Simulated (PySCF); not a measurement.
# CH5GeNOSi: the cost of one run

Computed with PySCF 2.14.0, with density-fitted response routines of our own, on a single molecule in the gas phase. Atoms are numbered from 0 throughout.

## Step 1: The molecule as given

10 atoms, charge 0, multiplicity 1; geometry from: GFN2-xTB. The atoms were then displaced at random by about 0.01 Å, so the start is not that level's minimum.

Bonds of the start (Å): N0–C1 1.13, C1–Ge2 1.93, Ge2–O3 1.67, O3–Si4 1.66, Ge2–H5 1.49, Ge2–H6 1.53, Si4–H7 1.46, Si4–H8 1.49, Si4–H9 1.45.

## Step 2: Optimising the geometry at PBE0-D3(BJ)/def2-SVP

What the job is given:

```
{"job": {"xc": "PBE0", "basis": "def2-SVP", "d3": "d3bj", "grid": 1, "shake": 0.01, "kind": "geom"}, "charge": 0, "multiplicity": 1}
N      2.145740     2.355180    -0.401400
C      1.807180     1.275360    -0.431080
Ge     1.258360    -0.573770    -0.476500
O     -0.352280    -0.653750    -0.061850
Si    -1.798670    -0.098920     0.535590
H      1.387820    -1.095910    -1.871290
H      2.053500    -1.332240     0.581000
H     -2.217420     1.024500    -0.302310
H     -1.569820     0.344900     1.944170
H     -2.663970    -1.266280     0.462630
```

Command:

```sh
$ OMP_NUM_THREADS=1 python probes_run.py task.json out
```

This one command runs all jobs of the session in turn.

Q: Estimate the wall time and peak memory of this first job on 1 thread of Arm Neoverse V1, shared host.

About 60 s, with a peak of 0.48 GiB.
